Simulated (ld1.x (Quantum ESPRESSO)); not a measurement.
# Te: generating and testing an ultrasoft potential

Aim: build the potential from the settings below, then test how well it stands in for the atom: other configurations, scattering, ghost states and the plane-wave cutoff that it needs.

Method: ld1.x (Quantum ESPRESSO) 7.5, PBE, scalar-relativistic.

**1. The atom and the settings**

The settings as typed:

```json
{"element": "tellurium (Te, Z = 52)", "type": "ultrasoft", "frozen core": "[Kr] 4d10", "valence charge": "6", "reference configuration": "5s2 5p4", "partial waves": "5s (bound): rcut 1.50, rcutus 2.00 bohr; 5s channel at -0.7 Ry: rcut 1.50, rcutus 2.00 bohr; 5p (bound): rcut 1.85, rcutus 2.45 bohr; 5p channel at 4.25 Ry: rcut 1.85, rcutus 2.45 bohr; 5d channel at -0.1 Ry: rcut 1.80, rcutus 2.25 bohr", "local potential": "all-electron potential smoothed inside 1.50 bohr (lloc = -1)", "core correction": "a·sin(br)/r model core, default radius (core density twice the valence density)", "augmentation charge": "PSQ, inside the norm-conserving radii"}
```

An earlier all-electron run gives the scale for the radii.

All-electron outer shells of the reference configuration (PBE, scalar-relativistic, ld1.x):

```csv
shell,level (eV),outermost node (bohr),outermost maximum (bohr)
4p,-114.41,0.38,0.74
4d,-41.65,0.36,0.81
5s,-15.11,0.91,1.80
5p,-5.95,1.00,2.17
```

**2. The generation run**

Input file Te.in:

```
 &input
   title='Te', zed=52., rel=1, dft='PBE', iswitch=3,
   config='[Kr] 4d10 5s2 5p4 5d-2',
   nld=3, rlderiv=2.65, eminld=-3.0, emaxld=5.0, deld=0.02
 /
 &inputp
   pseudotype=3, tm=.true., lloc=-1, rcloc=1.50,
   nlcc=.true.,
   which_augfun='PSQ', rmatch_augfun_nc=.true.,
   file_pseudopw='Te.UPF', file_wfcaegen='ae.wfc', file_wfcncgen='nc.wfc', file_beta='beta', file_chi='chi', file_wfcusgen='us.wfc'
 /
5
5S  1  0   2.00   0.00  1.50  2.00  0.0
5S  1  0   0.00  -0.70  1.50  2.00  0.0
5P  2  1   4.00   0.00  1.85  2.45  0.0
5P  2  1   0.00   4.25  1.85  2.45  0.0
5D  3  2  -2.00  -0.10  1.80  2.25  0.0
 &test
   configts(1)='5s2 5p4'
 /
```

Launch:

```console
$ ld1.x < Te.in > Te.out
```

Output in Te.out (without the banner and most projector matrices):

```text
     Program LD1 v.7.5

     !!!!!!!!!!!!!!!!!!! WARNING !!!!!!!!!!!!!!!!!!!!!!!
     Message from routine ld1_readin:
     US requires at least two energies per channel 5D
     !!!!!!!!!!!!!!!!!!!!!!!!!!!!!!!!!!!!!!!!!!!!!!!!!!!
     --------------------------- All-electron run ----------------------------

     Te
     scalar relativistic calculation

     atomic number is 52.00
     dft =PBE   lsd =0 sic =0 latt =0  beta=0.20 tr2=1.0E-14
     Exchange-correlation= PBE
                           (   1   4   3   4   0   0   0)
     mesh =1245 r(mesh) =  99.36066 a.u. xmin = -7.00 dx = 0.01250
     1 Ry =  13.60569312 eV, c = 137.03599908

     n l     nl                  e(Ry)          e(Ha)          e(eV)
     1 0     1S 1( 2.00)     -2324.7109     -1162.3555    -31629.3034
     2 0     2S 1( 2.00)      -356.4935      -178.2468     -4850.3414
     2 1     2P 1( 6.00)      -320.0125      -160.0062     -4353.9918
     3 0     3S 1( 2.00)       -70.9437       -35.4718      -965.2379
     3 1     3P 1( 6.00)       -59.0864       -29.5432      -803.9118
     4 0     4S 1( 2.00)       -12.0823        -6.0411      -164.3877
     4 1     4P 1( 6.00)        -8.4089        -4.2045      -114.4091
     3 2     3D 1(10.00)       -41.1631       -20.5816      -560.0531
     4 2     4D 1(10.00)        -3.0615        -1.5307       -41.6533
     5 0     5S 1( 2.00)        -1.1104        -0.5552       -15.1083
     5 1     5P 1( 4.00)        -0.4375        -0.2188        -5.9531

     final scf error:  2.9E-15 reached in  25 iterations

     Etot =  -13588.969734 Ry,   -6794.484867 Ha, -184887.352059 eV

     Ekin =   14238.138353 Ry,    7119.069177 Ha,  193719.741078 eV
     Encl =  -32872.472217 Ry,  -16436.236108 Ha, -447252.769178 eV
     Eh   =    5396.402958 Ry,    2698.201479 Ha,   73421.802621 eV
     Exc  =    -351.038829 Ry,    -175.519414 Ha,   -4776.126579 eV

     normalization and overlap integrals

     s(1S/1S) =  1.000000  <r> =   0.0278  <r2> =    0.0010  r(max) =   0.0178
     s(2S/2S) =  1.000000  <r> =   0.1198  <r2> =    0.0169  r(max) =   0.1014
     s(2P/2P) =  1.000000  <r> =   0.1048  <r2> =    0.0134  r(max) =   0.0810
     s(3S/3S) =  1.000000  <r> =   0.3221  <r2> =    0.1186  r(max) =   0.2934
     s(3P/3P) =  1.000000  <r> =   0.3202  <r2> =    0.1189  r(max) =   0.2861
     s(4S/4S) =  1.000000  <r> =   0.7646  <r2> =    0.6608  r(max) =   0.7038
     s(4P/4P) =  1.000000  <r> =   0.8211  <r2> =    0.7688  r(max) =   0.7399
     s(3D/3D) =  1.000000  <r> =   0.2968  <r2> =    0.1043  r(max) =   0.2372
     s(4D/4D) =  1.000000  <r> =   0.9718  <r2> =    1.1108  r(max) =   0.8076
     s(5S/5S) =  1.000000  <r> =   2.0856  <r2> =    4.9430  r(max) =   1.7972
     s(5P/5P) =  1.000000  <r> =   2.6718  <r2> =    8.2888  r(max) =   2.1679

     ------------------------ End of All-electron run ------------------------

     --------------------- Generating US pseudopotential ---------------------

      Generating local potential from pseudized AE potential:
      Matching radius rcloc =   1.5000

      Local pseudo, rcloc= 1.490 Estimated cut-off energy=    11.27 Ry

      Computing core charge for nlcc:

       r > 1.51 : true rho core
       r < 1.51 : rho core = a sin(br)/r    a=   5.98  b=   1.80

      Integrated core pseudo-charge :   6.43
      Wfc-us  5S rcutus= 2.011  Estimated cut-off energy=    11.51 Ry
      Wfc-us  5S rcutus= 2.011  Estimated cut-off energy=    12.22 Ry
      Wfc-us  5P rcutus= 2.457  Estimated cut-off energy=    12.72 Ry
      Wfc-us  5P rcutus= 2.457  Estimated cut-off energy=    26.48 Ry
      Wfc-us  5D rcutus= 2.223  Estimated cut-off energy=    20.62 Ry

     Q pseudized with Bessel functions
     Expected ecutrho=     122.0706 due to l1=  1   l2=  2

     ------------------- End of pseudopotential generation -------------------

     [... the all-electron block is printed once more ...]


     Computing logarithmic derivative in   2.66453
     Computing logarithmic derivative in   2.66453
     Computing the partial wave expansion
     R is outside the sphere for l=    0 j= 0.00
     R is outside the sphere for l=    0 j= 0.00
     R is outside the sphere for l=    1 j= 0.00
     R is outside the sphere for l=    1 j= 0.00
     R is outside the sphere for l=    2 j= 0.00

     ---------------------- Testing the pseudopotential ----------------------

     Te
     scalar relativistic calculation

     atomic number is 52.00   valence charge is  6.00
     dft =PBE   lsd =0 sic =0 latt =0  beta=0.20 tr2=1.0E-14
     mesh =1245 r(mesh) =  99.36066 xmin = -7.00 dx = 0.01250

     n l     nl             e AE (Ry)        e PS (Ry)    De AE-PS (Ry)
     1 0     5S   1( 2.00)       -1.11044       -1.11044        0.00000
     2 1     5P   1( 4.00)       -0.43754       -0.43755        0.00000

     eps = 3.4E-15  iter =  3

     Etot =  -13588.969734 Ry,   -6794.484867 Ha, -184887.352059 eV
     Etotps =   -23.923975 Ry,     -11.961988 Ha,    -325.502265 eV

     Ekin =       5.342832 Ry,       2.671416 Ha,      72.692936 eV
     Encl =     -36.171579 Ry,     -18.085789 Ha,    -492.139401 eV
     Ehrt =      13.173244 Ry,       6.586622 Ha,     179.231115 eV
     Ecxc =     -11.844965 Ry,      -5.922483 Ha,    -161.158961 eV
     (Ecc =      -7.528241 Ry,      -3.764120 Ha,    -102.426936 eV)
     Epseu=       5.576493 Ry,       2.788246 Ha,      75.872046 eV

     ---------------------- End of pseudopotential test ----------------------
```

It took 5 s on 1 thread of AMD EPYC 7R43, shared host. This counts the later configuration tests of the new file too.

Partial waves on a coarse radial grid (AE all-electron, PS pseudo):

| r (bohr) | 5s AE | 5s PS | 5p AE | 5p PS |
| --- | --- | --- | --- | --- |
| 0.123 | -0.0627 | 0.0867 | 0.0022 | 0.0078 |
| 0.245 | 0.2617 | 0.1718 | 0.1959 | 0.0306 |
| 0.368 | 0.0003 | 0.2558 | 0.0082 | 0.0674 |
| 0.490 | -0.3056 | 0.3366 | -0.2132 | 0.1157 |
| 0.613 | -0.3998 | 0.4145 | -0.3090 | 0.1737 |
| 0.735 | -0.3021 | 0.4873 | -0.2777 | 0.2375 |
| 0.858 | -0.1025 | 0.5553 | -0.1669 | 0.3049 |
| 0.980 | 0.1216 | 0.6163 | -0.0231 | 0.3719 |
| 1.103 | 0.3298 | 0.6706 | 0.1262 | 0.4366 |
| 1.225 | 0.4994 | 0.7163 | 0.2622 | 0.4957 |
| 1.348 | 0.6279 | 0.7534 | 0.3798 | 0.5482 |
| 1.470 | 0.7155 | 0.7804 | 0.4748 | 0.5921 |
| 1.593 | 0.7690 | 0.7974 | 0.5494 | 0.6275 |
| 1.715 | 0.7941 | 0.8036 | 0.6043 | 0.6538 |
| 1.838 | 0.7970 | 0.7988 | 0.6428 | 0.6717 |
| 1.960 | 0.7831 | 0.7832 | 0.6667 | 0.6819 |
| 2.083 | 0.7566 | 0.7566 | 0.6787 | 0.6853 |
| 2.205 | 0.7216 | 0.7216 | 0.6807 | 0.6828 |
| 2.328 | 0.6806 | 0.6806 | 0.6746 | 0.6749 |
| 2.450 | 0.6367 | 0.6367 | 0.6623 | 0.6623 |
| 2.573 | 0.5909 | 0.5909 | 0.6450 | 0.6450 |
| 2.695 | 0.5454 | 0.5454 | 0.6241 | 0.6241 |
| 2.818 | 0.5003 | 0.5003 | 0.6004 | 0.6004 |
| 2.940 | 0.4573 | 0.4573 | 0.5750 | 0.5750 |
| 3.063 | 0.4161 | 0.4161 | 0.5483 | 0.5483 |
| 3.185 | 0.3776 | 0.3776 | 0.5212 | 0.5212 |

**3. Testing the new file in other configurations**

Input file Te.test.in:

```
 &input
   title='Te', zed=52., rel=1, dft='PBE', iswitch=2,
   config='[Kr] 4d10 5s2 5p4 5d-2'
 /
 &test
   file_pseudo='Te.UPF', nconf=8,
   configts(1)='5s2 5p4',
   configts(2)='5s2 5p3',
   configts(3)='5s2 5p2',
   configts(4)='5s2 5p1',
   configts(5)='5s1 5p5',
   configts(6)='5s0 5p6',
   configts(7)='5s2 5p3.5',
   configts(8)='5s2 5p4.3'
 /
```

Launch:

```console
$ ld1.x < Te.test.in > Te.test.out
```

Te.test.out, the pseudopotential blocks:

```text
     ---------------------- Testing the pseudopotential ----------------------

     Te
     scalar relativistic calculation

     atomic number is 52.00   valence charge is  6.00
     dft =PBE   lsd =0 sic =0 latt =0  beta=0.20 tr2=1.0E-14
     mesh =1245 r(mesh) =  99.36066 xmin = -7.00 dx = 0.01250

     n l     nl             e AE (Ry)        e PS (Ry)    De AE-PS (Ry)
     1 0     5S   1( 2.00)       -1.11044       -1.11044        0.00000
     2 1     5P   1( 4.00)       -0.43754       -0.43755        0.00000

     eps = 3.4E-15  iter =  3

     Etot =  -13588.969734 Ry,   -6794.484867 Ha, -184887.352059 eV
     Etotps =   -23.923975 Ry,     -11.961988 Ha,    -325.502265 eV

     Ekin =       5.342832 Ry,       2.671416 Ha,      72.692936 eV
     Encl =     -36.171579 Ry,     -18.085789 Ha,    -492.139401 eV
     Ehrt =      13.173244 Ry,       6.586622 Ha,     179.231115 eV
     Ecxc =     -11.844965 Ry,      -5.922483 Ha,    -161.158961 eV
     (Ecc =      -7.528241 Ry,      -3.764120 Ha,    -102.426936 eV)
     Epseu=       5.576493 Ry,       2.788246 Ha,      75.872046 eV

     ---------------------- End of pseudopotential test ----------------------

     ---------------------- Testing the pseudopotential ----------------------

     Te
     [...]
     n l     nl             e AE (Ry)        e PS (Ry)    De AE-PS (Ry)
     1 0     5S   1( 2.00)       -1.72300       -1.72515        0.00215
     2 1     5P   1( 3.00)       -1.00564       -1.00641        0.00077

     eps = 3.5E-16  iter =  8

     Etot =  -13588.254684 Ry,   -6794.127342 Ha, -184877.623306 eV
     Etotps =   -23.208471 Ry,     -11.604235 Ha,    -315.767332 eV
     dEtot_ae =       0.715050 Ry
     dEtot_ps =       0.715504 Ry,   Delta E=      -0.000454 Ry

     [...]
     ---------------------- End of pseudopotential test ----------------------

     ---------------------- Testing the pseudopotential ----------------------

     Te
     [...]
     n l     nl             e AE (Ry)        e PS (Ry)    De AE-PS (Ry)
     1 0     5S   1( 2.00)       -2.40445       -2.41137        0.00692  !
     2 1     5P   1( 2.00)       -1.63930       -1.64260        0.00330

     eps = 1.5E-15  iter = 12

     Etot =  -13586.937253 Ry,   -6793.468626 Ha, -184859.698744 eV
     Etotps =   -21.888847 Ry,     -10.944423 Ha,    -297.812930 eV
     dEtot_ae =       2.032481 Ry
     dEtot_ps =       2.035129 Ry,   Delta E=      -0.002647 Ry

     [...]
     ---------------------- End of pseudopotential test ----------------------

     ---------------------- Testing the pseudopotential ----------------------

     Te
     [...]
     n l     nl             e AE (Ry)        e PS (Ry)    De AE-PS (Ry)
     1 0     5S   1( 2.00)       -3.13782       -3.15279        0.01497  !
     2 1     5P   1( 1.00)       -2.32305       -2.33149        0.00845  !

     eps = 3.7E-15  iter =  7

     Etot =  -13584.960316 Ry,   -6792.480158 Ha, -184832.801151 eV
     Etotps =   -19.905761 Ry,      -9.952880 Ha,    -270.831673 eV
     dEtot_ae =       4.009418 Ry
     dEtot_ps =       4.018214 Ry,   Delta E=      -0.008797 Ry

     [...]
     ---------------------- End of pseudopotential test ----------------------

     ---------------------- Testing the pseudopotential ----------------------

     Te
     [...]
     n l     nl             e AE (Ry)        e PS (Ry)    De AE-PS (Ry)
     1 0     5S   1( 1.00)       -1.16552       -1.17009        0.00456
     2 1     5P   1( 5.00)       -0.47804       -0.47921        0.00117

     eps = 8.7E-16  iter =  9

     Etot =  -13588.289507 Ry,   -6794.144754 Ha, -184878.097105 eV
     Etotps =   -23.242029 Ry,     -11.621015 Ha,    -316.223917 eV
     dEtot_ae =       0.680227 Ry
     dEtot_ps =       0.681946 Ry,   Delta E=      -0.001719 Ry

     [...]
     ---------------------- End of pseudopotential test ----------------------

     ---------------------- Testing the pseudopotential ----------------------

     Te
     [...]
     n l     nl             e AE (Ry)        e PS (Ry)    De AE-PS (Ry)
     1 0     5S   1( 0.00)       -1.21726       -1.22731        0.01005  !
     2 1     5P   1( 6.00)       -0.51619       -0.51903        0.00285

     eps = 1.1E-15  iter = 16

     Etot =  -13587.595200 Ry,   -6793.797600 Ha, -184868.650577 eV
     Etotps =   -22.542409 Ry,     -11.271205 Ha,    -306.705101 eV
     dEtot_ae =       1.374534 Ry
     dEtot_ps =       1.381566 Ry,   Delta E=      -0.007033 Ry

     [...]
     ---------------------- End of pseudopotential test ----------------------

     ---------------------- Testing the pseudopotential ----------------------

     Te
     [...]
     n l     nl             e AE (Ry)        e PS (Ry)    De AE-PS (Ry)
     1 0     5S   1( 2.00)       -1.40661       -1.40741        0.00080
     2 1     5P   1( 3.50)       -0.71205       -0.71228        0.00022

     eps = 1.2E-16  iter =  8

     Etot =  -13588.683276 Ry,   -6794.341638 Ha, -184883.454598 eV
     Etotps =   -23.637401 Ry,     -11.818700 Ha,    -321.603222 eV
     dEtot_ae =       0.286458 Ry
     dEtot_ps =       0.286574 Ry,   Delta E=      -0.000116 Ry

     [...]
     ---------------------- End of pseudopotential test ----------------------

     ---------------------- Testing the pseudopotential ----------------------

     Te
     [...]
     n l     nl             e AE (Ry)        e PS (Ry)    De AE-PS (Ry)
     1 0     5S   1( 2.00)       -0.94445       -0.94418       -0.00027
     2 1     5P   1( 4.30)       -0.28375       -0.28372       -0.00003

     eps = 4.2E-15  iter =  8

     Etot =  -13589.077670 Ry,   -6794.538835 Ha, -184888.820609 eV
     Etotps =   -24.031937 Ry,     -12.015969 Ha,    -326.971160 eV
     dEtot_ae =      -0.107936 Ry
     dEtot_ps =      -0.107962 Ry,   Delta E=       0.000025 Ry

     [...]
     ---------------------- End of pseudopotential test ----------------------
```

Energies count from the reference configuration 5s2 5p4; the error is all-electron less pseudo.

```tsv
valence configuration	charge	ΔE all-electron (eV)	error AE − PS (meV)
5s2 5p3	+1	9.729	-6.2
5s2 5p2	+2	27.653	-36
5s2 5p1	+3	54.551	-120
5s1 5p5	0	9.255	-23
5s0 5p6	0	18.701	-96
5s2 5p3.5	+0.5	3.897	-1.6
5s2 5p4.3	-0.3	-1.469	+0.3
```

**4. Logarithmic derivatives**

Taken from the files of the generation run. The phase is arctan(r·u′/u) with u = r·R, unwrapped, with energies in Ry. A pole is an energy at which the radial function vanishes at the test radius. The pseudo phase is shifted by a multiple of π to meet the all-electron one at the reference energy. Levels narrower than the energy grid can be missing from the poles. The last column is the largest difference on the grid between −1 and +1 Ry.

| channel | radius (bohr) | reference (Ry) | poles AE | poles PS | window around the reference with phases within 0.05 rad (Ry) | largest difference near zero (rad) |
| --- | --- | --- | --- | --- | --- | --- |
| s | 2.67 | -1.11 | -0.21 | -0.21 | the whole range | 0.000 |
| p | 2.67 | -0.44 | 1.05 | 1.04, 4.96 | below 4.6 | 0.002 |
| d | 2.67 | -0.10 | 3.25 | 1.66 | -2.9 to 0.5 | 0.254 |

Phases (rad) along the scan:

| E (Ry) | d AE | d PS | p AE | p PS |
| --- | --- | --- | --- | --- |
| -3.00 | 1.477 | 1.354 | 1.309 | 1.308 |
| -2.52 | 1.355 | 1.335 | 1.270 | 1.269 |
| -2.04 | 1.323 | 1.311 | 1.210 | 1.208 |
| -1.56 | 1.287 | 1.278 | 1.097 | 1.095 |
| -1.08 | 1.238 | 1.232 | 0.814 | 0.812 |
| -0.60 | 1.160 | 1.157 | -0.178 | -0.178 |
| -0.12 | 1.018 | 1.018 | -1.140 | -1.140 |
| 0.36 | 0.684 | 0.664 | -1.418 | -1.419 |
| 0.84 | -0.193 | -0.447 | -1.536 | -1.538 |
| 1.32 | -1.001 | -1.306 | -1.608 | -1.611 |
| 1.80 | -1.301 | -1.672 | -1.665 | -1.667 |
| 2.28 | -1.436 | -2.340 | -1.719 | -1.722 |
| 2.76 | -1.514 | -4.057 | -1.782 | -1.786 |
| 3.24 | -1.569 | -4.437 | -1.872 | -1.877 |
| 3.72 | -1.614 | -4.563 | -2.032 | -2.036 |
| 4.20 | -1.656 | -4.631 | -2.417 | -2.417 |
| 4.68 | -1.701 | -4.677 | -3.392 | -3.462 |

**5. Plane-wave convergence, by spherical Bessel functions**

This step uses the generator's waves and projectors in a separate script. Basis: spherical Bessel functions vanishing at 20 bohr, q² up to the cutoff; potential fixed at the reference.

All-electron valence levels (Ry): 5s -1.1104, 5p -0.4375. The lowest levels of each channel (Ry) by cutoff; the last column sums, over occupied levels, occupation times the distance from the level at 400 Ry. A positive value at high cutoff is not a bound level.

| cutoff (Ry) | s #1 | s #2 | p #1 | d #1 | f #1 | Σ f·Δε (mRy) |
| --- | --- | --- | --- | --- | --- | --- |
| 8 | -1.1093 | -0.0369 | -0.4355 | 0.0563 | 0.1128 | 10.8 |
| 10 | -1.1101 | -0.0370 | -0.4369 | 0.0563 | 0.1128 | 3.3 |
| 12 | -1.1104 | -0.0370 | -0.4374 | 0.0563 | 0.1128 | 0.9 |
| 15 | -1.1105 | -0.0371 | -0.4375 | 0.0563 | 0.1128 | 0.2 |
| 18 | -1.4679 | -1.1103 | -0.4375 | 0.0563 | 0.1128 | 0.5 |
| 400 | -5.2383 | -1.1105 | -0.4376 | 0.0563 | 0.1128 | 0.0 |

The sum stays within 10 mRy from 10 Ry and within 1 mRy from 12 Ry. The sum leaves out empty levels, which can need more. Ghost test: ghost state, bound below the all-electron valence or empty levels of the same l: s at -71.3 eV.

**6. Summary of results**

```
                                                quantity                  value
               cutoffs for 10 and 1 mRy, occupied levels        10 Ry and 12 Ry
                                            bound ghosts         s at -71.27 eV
                            largest test error (AE − PS)  -120 meV, for 5s2 5p1
largest phase difference near zero energy, channels read              0.254 rad
         lowest eigenvalue of the overlap (Bessel basis)              0.281 (s)
               density cutoff estimated by the generator                 122 Ry
```

A bound ghost (s) makes it unfit for use: electrons can fall into a state that the atom doesn't have. By total energies transferability is fair for so large an energy: the largest error is 120 meV on 54.6 eV, for 5s2 5p1. That test lies far up in energy; among those under 40 eV, nearer to bonding, the largest error is 96 meV. By its cutoff, 10 Ry for the looser tolerance, it is soft on the atom at that tolerance. In the d channel the atom's pole at 3.25 Ry sits lower, at 1.66 Ry, in the pseudo curve. These are tests on the free atom; a crystal test is still owed.
